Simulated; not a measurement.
# BeTe: a single-point run

Aim: a sound single-point run of BeTe. The structure is shown as the input types it. The cell is built on a prototype (CsCl type) and needn't be the phase found in nature.

Computed with an electronic-structure code (density functional or hybrid calculation with the settings of its input, plane waves (as first typed), unless a step's input says otherwise).

6 further runs of the same task are left out: 6 that didn't finish.

## Step 1: The system as given

The structure is cubic, space group Pm-3m (No. 221). Conventional cell: a = 3.365 Å, b = 3.365 Å, c = 3.365 Å, α = 90.00°, β = 90.00°, γ = 90.00°. Be (site symmetry m-3m) is surrounded by 8 Te at 2.91 Å. Te (site symmetry m-3m) has 8 Be at 2.91 Å as nearest neighbours.

The input asks for a charge of -2 e on the cell.

As a file:

```cif
data_structure
_symmetry_space_group_name_H-M 'P 1'
_symmetry_Int_Tables_number 1
_cell_length_a 3.3651
_cell_length_b 3.3651
_cell_length_c 3.3651
_cell_angle_alpha 90.000
_cell_angle_beta 90.000
_cell_angle_gamma 90.000
_cell_volume 38.10
loop_
_atom_site_label
_atom_site_type_symbol
_atom_site_fract_x
_atom_site_fract_y
_atom_site_fract_z
_atom_site_occupancy
Be1 Be 0.00000 0.00000 0.00000 1
Te1 Te 0.50000 0.50000 0.50000 1
```

## Step 2: The run

input.yaml reads:

```yaml
crystal:
  lattice:
    - [3.3650594837, 0.0, 0.0]
    - [0.0, 3.3650594837, 0.0]
    - [0.0, 0.0, 3.3650594837]
  atoms:
    - { symbol: Be, position: [0.0, 0.0, 0.0] }
    - { symbol: Te, position: [0.5, 0.5, 0.5] }
kpoints:
  mp_grid: { grid: [6, 6, 6] }
hamiltonian:
  xc: r2scan
scf:
  occupations: { method: fermi_dirac, width: 0.02 }
  n_extra_bands: 4
  max_iter: 80
output:
  forces: true
  stress: true
  eigenvalues: true
total_charge: -2
```

Run with:

```
$ dft run input.yaml --threads 4 --pin off --max-ram 3686MiB --backend cpu --events-out ev --progress --plain --runs-dir out
```

Log:

```text
Warning: RAYON_NUM_THREADS=4 ignored (pool sized by the plan → 4); use --threads N
scf.n_extra_bands = 4 over 10 filled bands (N_el = 20.0): the run solves 14 bands
Engine: dft, aarch64-unknown-linux-gnu
Pseudopotentials: kind: paw
Pseudopotential: Be, paw, valence charge 2, recommended cutoff 500 eV (meta_gga), Be.paw
Pseudopotential: Te, paw, valence charge 16, recommended cutoff 500 eV (meta_gga), Te.paw
Functional definition: r2SCAN
  parameter k0 = 0.174
  parameter k1 = 0.065
  parameter a1 = 4.9479
  exchange = r2scan_x(k0 = k0, k1 = k1, a1 = a1)
  correlation = r2scan_c
Crystal: 2 atoms, lattice volume = 38.105 Å³
Basis set: ecut = 500 eV, 949 PW (Γ), exchange–correlation on 100×100×100 points (64 copies of the dense FFT grid, shifted against one another)
Bands: 14, of which v1, the nominal top of the filled ones, is band 10 counted from 1 (9 counted from 0)
Symmetry: 48 space group operations
Space group: Pm-3m (ITA 221), of the structure as read, at distance tolerance 3.4e-5 Å
k-points: 20 of 216
Non-local potential: Be, projectors of the file, l = 0: 2, l = 1: 2, l = 2: 1
Non-local potential: Te, projectors of the file, l = 0: 2, l = 1: 2, l = 2: 2, l = 3: 2
PAW form: soft (Blöchl's): semilocal exchange-correlation on the pseudo side does not see the compensation charge
PAW frozen core: Be, regenerated for the run's functional (the file was generated under x = pbe(κ = 0.804, μ = 0.2195149727645171), c = pbe(β = 0.06672455060314922))
PAW frozen core: Te, regenerated for the run's functional (the file was generated under x = pbe(κ = 0.804, μ = 0.2195149727645171), c = pbe(β = 0.06672455060314922))
PAW one-centre angular grid: Be, 302 points (default); XC on 255 of its mesh's 2635 points in the sphere
PAW one-centre angular grid: Te, 590 points (default); XC on 160 Gauss nodes
Initial density: superposition of atomic densities (neutral atoms scaled as one to the charged cell's electrons: chi_scale 0, normalization atom), corrected by the library's trained network
Initial wavefunctions: pseudopotential atomic-orbital guess
Functional: x = r2scan, c = r2scan; τ floored in thin density (d = 2e-4 eV/Å³)
SCF iter   1: F=—  HF=-7079.986840 eV  |F-HF|=—  |Δ(HF+E_count)|=         —  Δρ=2.61e-1  dr2=4.35e1  dr2_τ=1.76e-1  ethr=1.77e-3  ⟨swp⟩=6.0  Hψ=1620  notcnv=0
preconditioner: auto → none  [metal: Δε(μ)=0.043 eV  Ē_g=19.201 eV  σ=0.020 eV  W_gap=0.40  n_scr=6 (ndim 8)  ℏωp=26.9 eV  f_vac=0.000  D(μ)=3.50/eV (n_scr^D=32)  sad-step TF]
SCF iter   2: F=—  HF=-7067.036533 eV  |F-HF|=—  |Δ(HF+E_count)|=    1.30e1  Δρ=1.24e-1  dr2=1.05e1  dr2_τ=4.14e-2  ethr=1.77e-3  ⟨swp⟩=3.5  Hψ=970  notcnv=0  defer=4
SCF iter   3: F=—  HF=-7063.738411 eV  |F-HF|=—  |Δ(HF+E_count)|=    3.30e0  Δρ=1.87e-2  dr2=8.55e-2  dr2_τ=5.34e-3  ethr=1.77e-3  ⟨swp⟩=4.5  Hψ=887  notcnv=0  defer=3
SCF iter   4: F=—  HF=-7063.757031 eV  |F-HF|=—  |Δ(HF+E_count)|=   1.86e-2  Δρ=2.77e-3  dr2=4.24e-3  dr2_τ=1.31e-4  ethr=4.28e-4  ⟨swp⟩=3.0  Hψ=609  notcnv=0  defer=1
SCF iter   5: F=—  HF=-7063.758769 eV  |F-HF|=—  |Δ(HF+E_count)|=   1.74e-3  Δρ=3.97e-4  dr2=4.31e-5  dr2_τ=8.79e-7  ethr=2.12e-5  ⟨swp⟩=3.0  Hψ=500  notcnv=0  defer=1
SCF iter   6: F=—  HF=-7063.758936 eV  |F-HF|=—  |Δ(HF+E_count)|=   1.66e-4  Δρ=8.86e-5  dr2=3.47e-6  dr2_τ=2.60e-8  ethr=2.15e-7  ⟨swp⟩=2.0  Hψ=442  notcnv=0  defer=1
SCF iter   7: F=-7063.758942 eV  HF=-7063.758941 eV  |F-HF|=5.40e-8  |Δ(HF+E_count)|=   5.57e-6  Δρ=1.14e-5  dr2=5.62e-8  dr2_τ=1.24e-9  ethr=5.00e-10  ⟨swp⟩=5.5  Hψ=1745  notcnv=0
SCF 1 converged in 7 iterations: F = -7063.758942 eV  dr2 = 5.62e-8
SCF converged after 7 iterations
Free energy (F): -7063.758942 eV
Harris-Foulkes:  -7063.758941 eV  (|F-HF|=5.40e-8)
Internal energy: -7063.756988 eV  (E = F + TS)
E sigma→0 (E₀):  -7063.757965 eV
Entropy (-TS):   -0.001954 eV (-0.977 meV/atom)
Fermi energy:    12.486474 eV
--- Per-component energies (eV) ---
  E_band       = -223.933384
  E_kinetic    = 227.424245
  E_local      = -1194.362361  (includes V_loc(G=0)·N_el)
  E_nonlocal   = -302.735711
  E_hartree    = 795.508089
  E_xc         = -153.711714
  E_vxc        = -162.409207  (∫ρ·V_xc dr)
  E_paw        = -4747.976194  (= ΣΔE_a)
  E_vpaw       = -392.319742  (= ΣTr[D̂ρ^β])
  E_aug_tail   = -0.000035  (compensation charges beyond the density's cutoff)
  E_vtau       = 9.454339  (kinetic-family band-sum trace: ∫τ·v_τ [+ j·A + Jᵃ·Aᵃ] dr)
  E_ewald      = -1688.176135
  E_core_change = 0.272828  (= ΣΔE_core)
  E_smearing   = -0.001954  (= −TS)
  E_closure    = 0.000000  (closes the sum)
  E_deformation_potential = -31.235937  (in the stress; not in F)
  Σ components = -7063.758942   (vs F -7063.758942, Δ=0.00e0)
--- Forces (eV/Å), atoms counted from 1 ---
  atom   1  Be    -0.00000000     0.00000000     0.00000000
  atom   2  Te     0.00000000    -0.00000000     0.00000000
  max |Σ_I F_I| component: 3.09e-29 eV/Å
--- Stress (GPa, compression-positive) ---
       -0.342674       0.000000       0.000000
        0.000000      -0.342674       0.000000
        0.000000      -0.000000      -0.342674
  P = ⅓ Tr σ = -0.3427 GPa (-3.427 kbar)
--- Band table (eV; the first three rows and the last of 20) ---
  k-point 0: bands = ["-27.8778", "-27.8778", "-27.8212", "-27.8212", "-27.8212", "-4.7886", "8.5382", "8.5382", "8.5382", "10.7544", "14.0720", "14.0720", "18.9210", "18.9210"]
  k-point 1: bands = ["-27.8775", "-27.8679", "-27.8239", "-27.8239", "-27.8210", "-4.4717", "5.9917", "8.8982", "8.8982", "11.6586", "14.4188", "16.6704", "17.6911", "17.6911"]
  k-point 2: bands = ["-27.8768", "-27.8482", "-27.8293", "-27.8293", "-27.8205", "-3.6371", "3.0332", "9.8793", "9.8793", "12.4990", "15.3231", "15.3231", "15.4464", "16.1034"]
  k-point 19: bands = ["-27.8431", "-27.8431", "-27.8431", "-27.8166", "-27.8166", "0.4613", "5.8396", "5.8396", "5.8396", "9.0796", "9.0796", "9.0796", "10.6560", "28.9586"]
```

Run time: 1.2 s. Hardware: 4 threads of Arm Neoverse V1, shared host; peak memory 0.36 GiB.

## Step 3: Checking the result

The program finished normally. That alone doesn't make the input a sound one.

The suspect setting: total_charge is -2. With this charge the calculation describes a differently charged system.

Run again and compare: delete total_charge (the default then holds).

## Step 4: Second run, to compare

Level of this run: DFT, r2SCAN, plane waves, PAW.

Other changes include scf.max_iter, output requests.

input.yaml, as its differences from that of step 2:

```diff
@@ -15,3 +15,2 @@
   n_extra_bands: 4
-  max_iter: 80
 output:
@@ -20,2 +19,5 @@
   eigenvalues: true
-total_charge: -2
+  write_density: true
+  write_potential: true
+  elf: true
+  volumetric_format: npy
```

Run with:

```
$ dft run input.yaml --threads 4 --pin off --max-ram 3686MiB --backend cpu --events-out ev --progress --plain --runs-dir out
```

From the output:

```text
[...]
Basis set: ecut = 500 eV, 949 PW (Γ), exchange–correlation on 100×100×100 points (64 copies of the dense FFT grid, shifted against one another)
[...]
k-points: 20 of 216
[...]
SCF iter   1: F=—  HF=-7086.444222 eV  |F-HF|=—  |Δ(HF+E_count)|=         —  Δρ=4.44e-3  dr2=1.18e-2  dr2_τ=6.05e-3  ethr=1.77e-3  ⟨swp⟩=7.4  Hψ=1615  notcnv=0
preconditioner: auto → none  [metal: Δε(μ)=0.031 eV  Ē_g=10.014 eV  σ=0.020 eV  W_gap=0.37  n_scr=6 (ndim 8)  ℏωp=17.0 eV  f_vac=0.000  D(μ)=2.13/eV (n_scr^D=18)  sad-step TF]
SCF iter   2: F=—  HF=-7086.469644 eV  |F-HF|=—  |Δ(HF+E_count)|=   2.54e-2  Δρ=3.55e-3  dr2=8.54e-3  dr2_τ=3.26e-5  ethr=6.58e-5  ⟨swp⟩=2.2  Hψ=582  notcnv=0  defer=2
[...]
SCF iter   6: F=—  HF=-7086.469019 eV  |F-HF|=—  |Δ(HF+E_count)|=   1.82e-5  Δρ=1.90e-5  dr2=2.34e-7  dr2_τ=5.19e-9  ethr=4.05e-7  ⟨swp⟩=2.0  Hψ=340  notcnv=0  defer=2
SCF iter   7: F=-7086.469019 eV  HF=-7086.469019 eV  |F-HF|=3.33e-9  |Δ(HF+E_count)|=   1.03e-7  Δρ=7.36e-6  dr2=4.11e-8  dr2_τ=5.37e-10  ethr=5.56e-10  ⟨swp⟩=10.0  Hψ=1786  notcnv=0
[...]
SCF converged after 7 iterations
Free energy (F): -7086.469019 eV
[...]
E sigma→0 (E₀):  -7086.467853 eV
[...]
Fermi energy:    10.649768 eV
[...]
  P = ⅓ Tr σ = -0.3249 GPa (-3.249 kbar)
[...]
```

It took 1.2 s on 4 threads of Arm Neoverse V1, shared host; peak memory 0.36 GiB.

Density in a lattice plane of the grid's cell (edges 3.37 and 3.37 Å, at 0.000 of the third edge), which holds Be.

Values in e/Å³, 12 rows by 12 columns:
```
0.08 0.11 0.15 0.15 0.12 0.10 0.09 0.10 0.12 0.15 0.15 0.11
0.14 0.15 0.16 0.15 0.12 0.11 0.10 0.11 0.12 0.15 0.16 0.15
0.15 0.15 0.15 0.14 0.13 0.12 0.12 0.12 0.13 0.14 0.15 0.15
0.12 0.12 0.12 0.13 0.13 0.14 0.14 0.14 0.13 0.13 0.12 0.12
0.09 0.10 0.11 0.12 0.14 0.15 0.15 0.15 0.14 0.12 0.11 0.10
0.09 0.09 0.10 0.12 0.14 0.15 0.15 0.15 0.14 0.12 0.10 0.09
0.09 0.10 0.11 0.12 0.14 0.15 0.15 0.15 0.14 0.12 0.11 0.10
0.12 0.12 0.12 0.13 0.13 0.14 0.14 0.14 0.13 0.13 0.12 0.12
0.15 0.15 0.15 0.14 0.13 0.12 0.12 0.12 0.13 0.14 0.15 0.15
0.14 0.15 0.16 0.15 0.12 0.11 0.10 0.11 0.12 0.15 0.16 0.15
0.08 0.11 0.15 0.15 0.12 0.10 0.09 0.10 0.12 0.15 0.15 0.11
0.03 0.08 0.14 0.15 0.12 0.09 0.09 0.09 0.12 0.15 0.14 0.08
```
Columns run along the first of these edges and rows up along the second, over one cell in 12 and 12 even steps from the bottom left corner. Atoms in the plane (fractional): Be at (0.00, 0.00).

ELF in the same plane.

Values, 12 rows by 12 columns:
```
0.01 0.05 0.25 0.41 0.32 0.19 0.15 0.19 0.32 0.41 0.25 0.05
0.15 0.25 0.43 0.44 0.32 0.20 0.17 0.20 0.32 0.44 0.43 0.25
0.37 0.41 0.44 0.38 0.28 0.20 0.18 0.20 0.28 0.38 0.44 0.41
0.32 0.32 0.32 0.28 0.23 0.19 0.18 0.19 0.23 0.28 0.32 0.32
0.18 0.19 0.20 0.20 0.19 0.17 0.17 0.17 0.19 0.20 0.20 0.19
0.14 0.15 0.17 0.18 0.18 0.17 0.17 0.17 0.18 0.18 0.17 0.15
0.18 0.19 0.20 0.20 0.19 0.17 0.17 0.17 0.19 0.20 0.20 0.19
0.32 0.32 0.32 0.28 0.23 0.19 0.18 0.19 0.23 0.28 0.32 0.32
0.37 0.41 0.44 0.38 0.28 0.20 0.18 0.20 0.28 0.38 0.44 0.41
0.15 0.25 0.43 0.44 0.32 0.20 0.17 0.20 0.32 0.44 0.43 0.25
0.01 0.05 0.25 0.41 0.32 0.19 0.15 0.19 0.32 0.41 0.25 0.05
0.00 0.01 0.15 0.37 0.32 0.18 0.14 0.18 0.32 0.37 0.15 0.01
```
Columns run along the first of these edges and rows up along the second, over one cell in 12 and 12 even steps from the bottom left corner. Atoms in the plane (fractional): Be at (0.00, 0.00).

Both are smooth fields of the valence electrons: close to the nuclei they are not physical.

The highest ELF values outside the cores: 0.63 on the Te–Be line, 1.3 Å from Te.

| run | ending | energy change | pressure (GPa) | gap (eV) | force (eV/Å) | cycles | time |
| --- | --- | --- | --- | --- | --- | --- | --- |
| first try | converged | not comparable | -0.3 | 0.00 | 0.00 | 7 | 1.2 s |
| second try | converged | - | -0.3 | 0.00 | 0.00 | 7 | 1.2 s |

## Step 5: Results

```
                           quantity                      value
                          first try    converged, 7 SCF cycles
                 fault in the input               wrong charge
                         second try    converged, 7 SCF cycles
energy (zero set by the potentials)              -7086.4690 eV
                           pressure                  -0.32 GPa
                    gap on the mesh  none (metal on this mesh)
                      largest force                 0.000 eV/Å
```

**Reading.** Both runs converge, but the first rests on a faulty input. Only the second answers the question as it was meant.
